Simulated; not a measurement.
# BaSi3Pd: the cost of one run

Program: an electronic-structure code. Level of theory: DFT PBE, scalar-relativistic, plane waves, PAW. These are calculated values, not measurements.

### Step 1. The structure to begin with

It takes space group I4mm (No. 107, tetragonal). The conventional cell has a = 4.430 Å, b = 4.430 Å, c = 10.239 Å, α = 90.00°, β = 90.00°, γ = 90.00°. Ba (site symmetry 4mm) is surrounded by 12 Si at 3.35 to 3.41 Å and 5 Pd at 3.47 to 3.62 Å. Si (site symmetry 4mm) is surrounded by 4 Si at 2.59 Å and 1 Pd at 2.68 Å and 4 Ba at 3.35 Å. Si (site symmetry 2mm) is surrounded by 2 Pd at 2.47 Å and 2 Si at 2.59 Å and 4 Ba at 3.36 to 3.41 Å. Pd (site symmetry 4mm) has 5 Si at 2.47 to 2.68 Å as nearest neighbours.

As a file:

```
Ba Si Pd
1.0
     4.43020    0.00000    0.00000
     0.00000    4.43020    0.00000
    -2.21510   -2.21510    5.11950
Ba Si Pd
1 3 1
Direct
  0.61547 0.61547 0.23095
  0.00061 0.00061 0.00122
  0.86917 0.36917 0.73835
  0.36917 0.86917 0.73835
  0.26227 0.26227 0.52454
```

The structure comes from the Materials Project (structure only).

### Step 2. Self-consistent density

input.yaml reads:

```yaml
crystal:
  lattice:
    - [4.43020383, 0.0, 0.0]
    - [0.0, 4.43020383, 0.0]
    - [-2.215101915, -2.215101915, 5.11950436]
  atoms:
    - { symbol: Ba, position: [0.615473, 0.615473, 0.230946] }
    - { symbol: Si, position: [0.00061149, 0.00061149, 0.00122298] }
    - { symbol: Si, position: [0.86917345, 0.36917345, 0.7383469] }
    - { symbol: Si, position: [0.36917345, 0.86917345, 0.7383469] }
    - { symbol: Pd, position: [0.26226859, 0.26226859, 0.52453718] }
basis:
  ecutwfc: 500
  fft_grid_basis: typed
kpoints:
  mp_grid: { grid: [8, 8, 8] }
hamiltonian:
  xc: pbe
  pseudopotentials: { kind: paw }
scf:
  occupations: { method: gaussian, width: 0.05 }
output:
  forces: true
  stress: true
  eigenvalues: true
  bader: true
  write_density: true
  volumetric_format: npy
  elf: true
```

Started as:

```sh
dft run input.yaml --threads 2 --pin off --max-ram 4096MiB --backend cpu --events-out ev --progress --plain --runs-dir out
```

**Question.** How long does this run take on 2 threads of Arm Neoverse N1, shared host, and how much memory does it need?

About 55 s, with a peak of 0.47 GiB.
